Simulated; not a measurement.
# MgRuO: what a guessed cell relaxes into, part 3 of 4

Aim: relax a trial structure of MgRuO and see where it ends.

DFT PBE, scalar-relativistic, plane waves, PAW. The steps go on from the part before.

**4. Another rough relaxation**

The end of the coarse run is made exact in the group found at a tolerance of 0.06 Å and reduced to its primitive cell.

Contents of input.yaml:

```yaml
crystal:
  lattice:
    - [3.8252037854, 0.0, 0.0]
    - [0.0, 3.8252037854, 0.0]
    - [0.0, 0.0, 3.6860272345]
  atoms:
    - { symbol: Mg, position: [0.0, 0.0, 0.0] }
    - { symbol: Ru, position: [0.5, 0.5, 0.0], spin: 2.26 }
    - { symbol: O, position: [0.0, 0.0, 0.5], spin: 0.16 }
basis:
  ecutwfc: 420
kpoints:
  mp_grid: { grid: [4, 4, 6] }
hamiltonian:
  xc: pbe
scf:
  occupations: { method: gaussian, width: 0.1 }
  lower_state_search: "off"
output:
  forces: true
  stress: true
  eigenvalues: true
  populations: true
magnetization:
  spin_polarized: true
relax:
  adjacent_minimum: "off"
  f_tol: 0.04
  max_steps: 70
  cell: { stress_tol: 0.4 }
```

Launch:

```
$ dft run input.yaml --threads 1 --pin off --max-ram 2560MiB --backend cpu --events-out ev --progress --plain --runs-dir out
```

Standard output (excerpt; [...] marks lines left out):

```text
[...]
relax step   3: F+E_penalty+E_count = -8365.60239169 eV  Δ(F+E_penalty+E_count) = +2.555e-4 eV  max|allowed force component| = 1.641e-28 eV/Å  Δτ_max = 0.0000 Å  P = -0.094 GPa  Ω = 53.778 Å³  stress off target by 2.10e-1 GPa  SCF on the basis re-selected at this cell (its energy is not [...]
SCF converged after 4 iterations
Magnetization: 2.3835 μB (17.1917 up, 14.8083 down)
[...]
    - [0.0, 0.0, 3.684166656269481]
  atoms:
    - { symbol: Mg, position: [1.4094937311183701e-36, -9.833677193849094e-38, 0.0] }
    - { symbol: Ru, position: [0.49999999999999994, 0.49999999999999994, 0.0] }
    - { symbol: O, position: [2.2945246785647878e-37, -9.833677193849094e-38, 0.5] }
--- Löwdin populations: 3 sites ---
  site symbol       q [e]    m [muB]
     0     Mg      8.5459    -0.0256
     1     Ru     16.0984     2.3006
     2      O      7.1320     0.1331
  spilling = 0.006989 (of n_electrons = 32.000000)
```

Wall time 25 s (1 thread of Intel Xeon at 2.50GHz (Skylake/Cascade Lake), shared host); peak memory 0.37 GiB.

By site:

```tsv
atom	moment in the atom's sphere (μB)	Löwdin electrons
Mg1	-0.01	8.55
Ru2	2.05	16.10
O3	0.12	7.13
```

The Löwdin counts miss 0.22 of the 32 electrons, which the atomic orbitals do not span, so they are no charges.

**5. Final relaxation**

The end of the coarse run is made exact in the group found at a tolerance of 0.06 Å and reduced to its primitive cell.

Contents of input.yaml:

```yaml
crystal:
  lattice:
    - [3.8206154123, 0.0, 0.0]
    - [0.0, 3.8206154123, 0.0]
    - [0.0, 0.0, 3.6841666563]
  atoms:
    - { symbol: Mg, position: [0.0, 0.0, 0.0] }
    - { symbol: Ru, position: [0.5, 0.5, 0.0], spin: 2.25 }
    - { symbol: O, position: [0.0, 0.0, 0.5] }
basis:
  ecutwfc: 420
kpoints:
  mp_grid: { grid: [12, 12, 12] }
hamiltonian:
  xc: pbe
scf:
  occupations: { method: gaussian, width: 0.1 }
output:
  forces: true
  stress: true
  eigenvalues: true
  populations: true
  write_density: true
  write_potential: true
  elf: true
  volumetric_format: npy
magnetization:
  spin_polarized: true
relax:
  adjacent_minimum: "off"
  f_tol: 0.01
  max_steps: 80
  cell: { stress_tol: 0.05 }
```

Launch:

```
$ dft run input.yaml --threads 1 --pin off --max-ram 2560MiB --backend cpu --events-out ev --progress --plain --runs-dir out
```

Standard output:

```text
Warning: RAYON_NUM_THREADS=1 ignored (pool sized by the plan → 1); use --threads N
[... 10 set-up lines as earlier in the session ...]
Crystal: 3 atoms, lattice volume = 53.778 Å³
Basis set: ecut = 420 eV, 1037 PW (Γ), exchange–correlation on 54×54×50 points (8 copies of the dense FFT grid, shifted against one another)
Bands: 22, of which v1, the nominal top of the filled ones, is band 16 counted from 1 (15 counted from 0)
Symmetry: 16 space group operations
Space group: P4/mmm (ITA 123), of the structure as read, at distance tolerance 3.8e-5 Å
Magnetic group: BNS 123.339 (UNI 999), of the structure as read, at distance tolerance 3.8e-5 Å
k-points: 196 of 1728
[... 7 set-up lines as earlier in the session ...]
Initial density: superposition of atomic densities (chi_scale 0.1, normalization cell, long waves kept (reshape's long-wave potential 0.01 eV rms))
Starting moments: Σ|m| = 2.25 μB on 1 of 3 sites
[... 2 set-up lines as earlier in the session ...]
SCF iter   1: F=—  HF=-8366.101634 eV  |F-HF|=—  |Δ(HF+E_count)|=         —  Δρ=4.67e-2 (↑2.58e-2 ↓4.67e-2)  dr2=2.14e0  dr2_m=2.28e-1  M=2.388 μB ∫|m|=2.425 μB  β_m=0.30  ethr=3.10e-3  ⟨swp⟩=5.5  Hψ=41690  notcnv=0
Mixer restart at iter 1: flushing history
preconditioner: auto → Kerker (q_TF=auto, 2.502 Å⁻¹)  [metal: Δε(μ)=0.002 eV  Ē_g=8.599 eV  σ=0.100 eV  W_gap=0.01  n_scr=18 (ndim 8)  ℏωp=20.3 eV  f_vac=0.000  D(μ)=2.39/eV (n_scr^D=18)]
spin=Collinear: Kerker preconditioning applied to the charge; magnetization (m = ρ↑ − ρ↓) channel mixes plain (no charge-response kernel on spin).
SCF iter   2: F=—  HF=-8365.835130 eV  |F-HF|=—  |Δ(HF+E_count)|=   2.67e-1  Δρ=3.48e-2 (↑1.79e-2 ↓3.48e-2)  dr2=1.24e0  dr2_m=1.43e-1  M=2.419 μB ∫|m|=2.467 μB  β_m=0.65  ethr=3.10e-3  ⟨swp⟩=2.0  Hψ=13565  notcnv=0  defer=320
SCF iter   3: F=—  HF=-8365.609336 eV  |F-HF|=—  |Δ(HF+E_count)|=   2.26e-1  Δρ=1.46e-2 (↑1.03e-2 ↓1.46e-2)  dr2=3.06e-1  dr2_m=5.23e-3  M=2.447 μB ∫|m|=2.549 μB  β_m=0.61  ethr=3.10e-3  ⟨swp⟩=3.0  Hψ=14679  notcnv=0  defer=345
SCF iter   4: F=—  HF=-8365.578590 eV  |F-HF|=—  |Δ(HF+E_count)|=   3.07e-2  Δρ=4.58e-3 (↑4.58e-3 ↓4.22e-3)  dr2=5.87e-2  dr2_m=8.45e-4  M=2.480 μB ∫|m|=2.588 μB  β_m=0.68  ethr=9.56e-4  ⟨swp⟩=2.1  Hψ=16400  notcnv=0  defer=404
SCF iter   5: F=—  HF=-8365.571590 eV  |F-HF|=—  |Δ(HF+E_count)|=         —  Δρ=1.95e-3 (↑1.86e-3 ↓1.95e-3)  dr2=9.74e-3  dr2_m=2.71e-4  M=2.483 μB ∫|m|=2.601 μB  β_m=0.68  ethr=1.83e-4  ⟨swp⟩=2.3  Hψ=12229  notcnv=0  defer=404
Mixer restart at iter 5: flushing history
SCF iter   6: F=—  HF=-8365.571358 eV  |F-HF|=—  |Δ(HF+E_count)|=   2.32e-4  Δρ=1.32e-3 (↑1.03e-3 ↓1.32e-3)  dr2=4.38e-3  dr2_m=9.41e-5  M=2.481 μB ∫|m|=2.599 μB  β_m=0.84  ethr=3.04e-5  ⟨swp⟩=1.0  Hψ=8624  notcnv=0  defer=404
SCF iter   7: F=—  HF=-8365.571923 eV  |F-HF|=—  |Δ(HF+E_count)|=   5.65e-4  Δρ=7.06e-4 (↑7.06e-4 ↓5.88e-4)  dr2=9.56e-4  dr2_m=1.90e-5  M=2.479 μB ∫|m|=2.597 μB  β_m=0.83  ethr=1.37e-5  ⟨swp⟩=2.0  Hψ=11411  notcnv=0  defer=404
SCF iter   8: F=—  HF=-8365.571698 eV  |F-HF|=—  |Δ(HF+E_count)|=   2.25e-4  Δρ=2.34e-4 (↑2.05e-4 ↓2.34e-4)  dr2=1.16e-4  dr2_m=9.14e-7  M=2.479 μB ∫|m|=2.597 μB  β_m=0.91  ethr=2.99e-6  ⟨swp⟩=2.1  Hψ=11731  notcnv=0  defer=404
SCF iter   9: F=—  HF=-8365.571801 eV  |F-HF|=—  |Δ(HF+E_count)|=   1.03e-4  Δρ=1.26e-4 (↑7.35e-5 ↓1.26e-4)  dr2=2.41e-5  dr2_m=1.26e-6  M=2.480 μB ∫|m|=2.598 μB  β_m=0.96  ethr=3.62e-7  ⟨swp⟩=2.0  Hψ=11545  notcnv=0  defer=404
SCF iter  10: F=—  HF=-8365.571667 eV  |F-HF|=—  |Δ(HF+E_count)|=   1.34e-4  Δρ=2.06e-5 (↑2.06e-5 ↓1.69e-5)  dr2=7.11e-7  dr2_m=1.07e-8  M=2.480 μB ∫|m|=2.598 μB  β_m=0.98  ethr=7.53e-8  ⟨swp⟩=2.0  Hψ=11940  notcnv=0  defer=404
SCF iter  11: F=—  HF=-8365.571668 eV  |F-HF|=—  |Δ(HF+E_count)|=   5.70e-7  Δρ=1.49e-5 (↑8.54e-6 ↓1.49e-5)  dr2=3.40e-7  dr2_m=1.00e-8  M=2.480 μB ∫|m|=2.598 μB  β_m=0.95  ethr=2.22e-9  ⟨swp⟩=2.0  Hψ=13798  notcnv=0  defer=404
SCF iter  12: F=—  HF=-8365.571668 eV  |F-HF|=—  |Δ(HF+E_count)|=   9.66e-8  Δρ=3.17e-6 (↑2.08e-6 ↓3.17e-6)  dr2=1.46e-8  dr2_m=6.76e-10  M=2.480 μB ∫|m|=2.598 μB  β_m=0.98  ethr=1.06e-9  ⟨swp⟩=2.0  Hψ=11386  notcnv=0  defer=404
SCF iter  13: F=-8365.571668 eV  HF=-8365.571668 eV  |F-HF|=8.31e-10  |Δ(HF+E_count)|=   1.50e-8  Δρ=9.44e-7 (↑6.83e-7 ↓9.44e-7)  dr2=1.08e-9  dr2_m=2.48e-11  M=2.480 μB ∫|m|=2.598 μB  ethr=4.57e-11  ⟨swp⟩=9.4  Hψ=53475  notcnv=0
SCF 1 converged in 13 iterations: F = -8365.571668 eV  dr2 = 1.08e-9
relax step   1: F+E_penalty+E_count = -8365.57166767 eV  Δ(F+E_penalty+E_count) = +0.000e0 eV  max|allowed force component| = 2.735e-28 eV/Å  Δτ_max = 0.0000 Å  P = +0.249 GPa  Ω = 53.778 Å³  (13 SCF iters, dr2 threshold 1.00e-7 eV, accepted)
[... 14 lines left out ...]
relax step   2: F+E_penalty+E_count = -8365.57168852 eV  Δ(F+E_penalty+E_count) = -2.085e-5 eV  max|allowed force component| = 3.602e-29 eV/Å  Δτ_max = 0.0000 Å  P = +0.018 GPa  Ω = 54.083 Å³  energy of the carried Pulay correction = -4.450e-4 eV  (7 SCF iters, dr2 threshold 3.00e-7 eV, accepted)
[... 12 lines left out ...]
relax step   3: F+E_penalty+E_count = -8365.57160239 eV  Δ(F+E_penalty+E_count) = +8.614e-5 eV  max|allowed force component| = 1.381e-28 eV/Å  Δτ_max = 0.0000 Å  P = -0.029 GPa  Ω = 54.169 Å³  energy of the carried Pulay correction = -5.682e-4 eV  (7 SCF iters, dr2 threshold 4.13e-8 eV, accepted)
[... 10 lines left out ...]
relax step   4: F+E_penalty+E_count = -8365.57162524 eV  Δ(F+E_penalty+E_count) = -2.285e-5 eV  max|allowed force component| = 1.023e-28 eV/Å  Δτ_max = 0.0000 Å  P = +0.002 GPa  Ω = 54.159 Å³  energy of the carried Pulay correction = -5.497e-4 eV  (6 SCF iters, dr2 threshold 1.98e-8 eV, accepted)
[... 11 lines left out ...]
relax step   5: F+E_penalty+E_count = -8365.57218845 eV  Δ(F+E_penalty+E_count) = -5.632e-4 eV  max|allowed force component| = 4.049e-29 eV/Å  Δτ_max = 0.0000 Å  P = +0.019 GPa  Ω = 54.159 Å³  stress off target by 2.17e-2 GPa  SCF on the basis re-selected at this cell (its energy is not comparable with the rows above)  (8 SCF iters)
basis re-selected at this cell: Δ(F+E_penalty+E_count) = -5.632e-4 eV, ΔP = +0.017 GPa vs the last step (what re-selecting the basis moved, of the pressure what is left beyond the Pulay correction that the steps carried, after the strain that the cell walked since its last selection, with what the two solves' SCF thresholds leave and, on support functions, any second-order correction that the steps lacked; it is no measure of the basis error at this ecutwfc). This SCF's stress stands 2.17e-2 GPa from its target on what of the cell is left free (relax.cell.stress_tol is 5.00e-2 GPa) and its largest allowed force component is 4.05e-29 eV/Å (relax.f_tol is 1.00e-2 eV/Å): within both
SCF converged after 8 iterations
Magnetization: 2.4862 μB (17.2431 up, 14.7569 down)
Absolute magnetization: 2.6038 μB (∫|ρ↑−ρ↓|, with the PAW one-centre terms)
Spin contamination: 0.0329 ħ² per cell (⟨S²⟩ above its minimum at these occupations)
Per-site moments (μB) at R_I (Å): [(-0.006791849687111481, 0.7594119577710533), (2.0872881056785966, 1.1186690108639106), (0.15202539129352127, 0.7594119577710533)]
Free energy (F): -8365.572188 eV
Harris-Foulkes:  -8365.572188 eV  (|F-HF|=1.82e-11)
Internal energy: -8365.561707 eV  (E = F + TS)
E sigma→0 (E₀):  -8365.566948 eV
Entropy (-TS):   -0.010481 eV (-3.494 meV/atom)
Fermi energy:    7.433044 eV
--- Per-component energies (eV) ---
  E_band       = -610.507033
  E_kinetic    = 764.668026
  E_local      = -4049.896309  (includes V_loc(G=0)·N_el)
  E_nonlocal   = 494.591829
  E_hartree    = 1416.079154
  E_xc         = -289.382908
  E_vxc        = -365.096318  (∫ρ·V_xc dr)
  E_paw        = -3912.849137  (= ΣΔE_a)
  E_vpaw       = -286.934903  (= ΣTr[D̂ρ^β])
  E_aug_tail   = 0.002177  (compensation charges beyond the density's cutoff)
  E_ewald      = -2788.774538
  E_smearing   = -0.010481  (= −TS)
  E_closure    = -0.000000  (closes the sum)
  Σ components = -8365.572188   (vs F -8365.572188, Δ=0.00e0)
--- Forces (eV/Å), atoms counted from 1 ---
  atom   1  Mg     0.00000000     0.00000000     0.00000000
  atom   2  Ru    -0.00000000    -0.00000000    -0.00000000
  atom   3  O      0.00000000     0.00000000     0.00000000
  max |Σ_I F_I| component: 5.90e-29 eV/Å
--- Stress (GPa, compression-positive) ---
        0.021663       0.000000      -0.000000
        0.000000       0.021663       0.000000
       -0.000000       0.000000       0.012776
  P = ⅓ Tr σ = 0.0187 GPa (0.187 kbar)
--- Band table (eV; the first three rows and the last of 392) ---
  k-point 0 ↑: bands = ["-66.2605", "-65.2072", "-35.6717", "-35.1259", "-35.1259", "-33.0750", "-33.0750", "-32.9125", "-9.7795", "4.0848", "4.3272", "5.0347", "5.2488", "5.2488", "5.2857", "5.8496", "5.8496", "6.1133", "14.7450", "14.7450", "16.1576", "16.4086"]
  k-point 1 ↑: bands = ["-66.2605", "-65.2072", "-35.6726", "-35.1258", "-35.1258", "-33.0749", "-33.0749", "-32.9133", "-9.7623", "3.6978", "4.7175", "5.0442", "5.1884", "5.1884", "5.3639", "5.9063", "5.9063", "6.1166", "14.7137", "14.7137", "15.3896", "16.4375"]
  k-point 2 ↑: bands = ["-66.2605", "-65.2071", "-35.6753", "-35.1256", "-35.1256", "-33.0748", "-33.0748", "-32.9155", "-9.7148", "3.2320", "5.0581", "5.0581", "5.0705", "5.1767", "5.6184", "6.0279", "6.0279", "6.1258", "14.0863", "14.6237", "14.6237", "16.5259"]
  k-point 195 ↓: bands = ["-66.2709", "-63.6511", "-33.7228", "-33.6453", "-33.6453", "-33.0678", "-33.0678", "-32.9321", "-9.1601", "3.1239", "4.5848", "4.5848", "6.9666", "7.6119", "8.1263", "8.2074", "8.2074", "9.6936", "9.6936", "11.9814", "12.2119", "17.4622"]
--- Relaxed structure (4 steps of the walk, 4 accepted, 1 SCFs on fresh bases) ---
  F+E_penalty+E_count = -8365.57218845 eV   max|allowed force component| = 4.049e-29 eV/Å   (the final SCF, on the basis selected at the relaxed cell)
  cell:  # Å, volume = 54.1588 Å³
    - [3.8352409381096675, 2.1778664199821284e-34, 0.0]
    - [2.1778664199821284e-34, 3.8352409381096675, 0.0]
    - [0.0, 0.0, 3.681997371011167]
  atoms:
    - { symbol: Mg, position: [3.1357875972050384e-35, 2.083961406829094e-36, 0.0] }
    - { symbol: Ru, position: [0.49999999999999994, 0.49999999999999994, 0.0] }
    - { symbol: O, position: [-1.939560931395267e-35, 2.1331888416360807e-36, 0.5] }
--- Löwdin populations: 3 sites ---
  site symbol       q [e]    m [muB]
     0     Mg      8.5584    -0.0242
     1     Ru     16.0853     2.3611
     2      O      7.1330     0.1736
  spilling = 0.006976 (of n_electrons = 32.000000)
```

It took 5.3 min on 1 thread of Intel Xeon at 2.50GHz (Skylake/Cascade Lake), shared host; peak memory 0.64 GiB.

The steps of the relaxation:

```csv
step,energy from step 1 (eV/cell),largest force component (eV/Å),pressure (GPa),volume (Å³)
1,0.0000,0.0000,0.25,53.78
2,0.0000,0.0000,0.02,54.08
3,0.0001,0.0000,-0.03,54.17
4,0.0000,0.0000,0.00,54.16
5,-0.0005,0.0000,0.02,54.16
```

Step 1 is the start. Step 5 repeats the geometry before it on a plane-wave basis chosen anew for that cell, so its energy need not be comparable with the rows above.

|  | before | after | change |
| --- | --- | --- | --- |
| a (Å) | 3.821 | 3.835 | +0.4 % |
| b (Å) | 3.821 | 3.835 | +0.4 % |
| c (Å) | 3.684 | 3.682 | -0.1 % |
| volume (Å³/atom) | 17.93 | 18.05 | +0.7 % |
| shortest distance (Å) | 1.842 | 1.841 | -0.1 % |
| space group (0.01 Å) | P4/mmm | P4/mmm | same |

The run keeps the 16 symmetry operations of the start, so it could not have lowered the symmetry.

By site:

```tsv
atom	moment in the atom's sphere (μB)	Löwdin electrons
Mg1	-0.01	8.56
Ru2	2.09	16.09
O3	0.15	7.13
```

The Löwdin counts miss 0.22 of the 32 electrons, which the atomic orbitals do not span, so they are no charges.

Density in a lattice plane of the grid's cell (edges 3.84 and 3.68 Å, at 0.000 of the third edge), which holds Mg and O.

Ten even steps from ' ' (0.03 e/Å³) to '@' (31.42 e/Å³):
```
##**--..                                  ..--**
--::..                                      ..::
..                                              
                                                
                                                
                                                
                                                
......                                      ....
::....                                      ....
::::..                                      ..::
::....                                      ....
......                                      ....
                                                
                                                
                                                
                                                
..                                              
--::..                                      ..::
##**--..                                  ..--**
@@%%==..                                  ..==%%
```
Columns run along the first of these edges and rows up along the second, over one cell in 24 and 20 even steps from the bottom left corner. Atoms in the plane (fractional): Mg at (0.00, 0.00), O at (1.00, 0.50).

ELF in the same plane.

Ten even steps from ' ' (0.03) to '@' (0.84):
```
::--====--      ::--------------::      --====--
======--..    ..::::----------::::..    ..--====
----::..      ....::::::::::::::....      ..::--
....        ..........................        ..
========----::......................::----======
%%%%%%####++--::..              ..::--++####%%%%
@@@@@@@@%%##++--..              ..--++##%%@@@@@@
%%%%@@@@@@%%**==::..          ..::==**%%@@@@@@%%
++**%%@@@@%%##==::..          ..::==##%%@@@@%%**
--++##@@@@%%##==::..          ..::==##%%@@@@##++
++**%%@@@@%%##==::..          ..::==##%%@@@@%%**
%%%%@@@@@@%%**==::..          ..::==**%%@@@@@@%%
@@@@@@@@%%##++--..              ..--++##%%@@@@@@
%%%%%%####++--::..              ..::--++####%%%%
========----::......................::----======
....        ..........................        ..
----::..      ....::::::::::::::....      ..::--
======--..    ..::::----------::::..    ..--====
::--====--      ::--------------::      --====--
..::--==--..    ::--------------::    ..--==--::
```
Columns run along the first of these edges and rows up along the second, over one cell in 24 and 20 even steps from the bottom left corner. Atoms in the plane (fractional): Mg at (0.00, 0.00), O at (1.00, 0.50).

Both are smooth fields of the valence electrons: close to the nuclei they are not physical.

Spin density (up less down) in a lattice plane of the grid's cell (edges 3.84 and 3.68 Å, at 0.000 of the third edge), which holds Mg and O.

Ten even steps from '0' (-0.01 e/Å³) to '9' (0.24 e/Å³):
```
000000000000000000000000
000000000000000000000000
000000000000000000000000
000000000000000000000000
000000000000000000000000
000000000000000000000000
111100000000000000000111
233210000000000000001233
676421000000000000012467
898521000000000000012589
676421000000000000012467
233210000000000000001233
111100000000000000000111
000000000000000000000000
000000000000000000000000
000000000000000000000000
000000000000000000000000
000000000000000000000000
000000000000000000000000
000000000000000000000000
```
Columns run along the first of these edges and rows up along the second, over one cell in 24 and 20 even steps from the bottom left corner. Atoms in the plane (fractional): Mg at (0.00, 0.00), O at (1.00, 0.50).

Outside the cores ELF peaks at 0.85 in the shell around O, 0.7 Å from O.

[end of part 3 of 4]
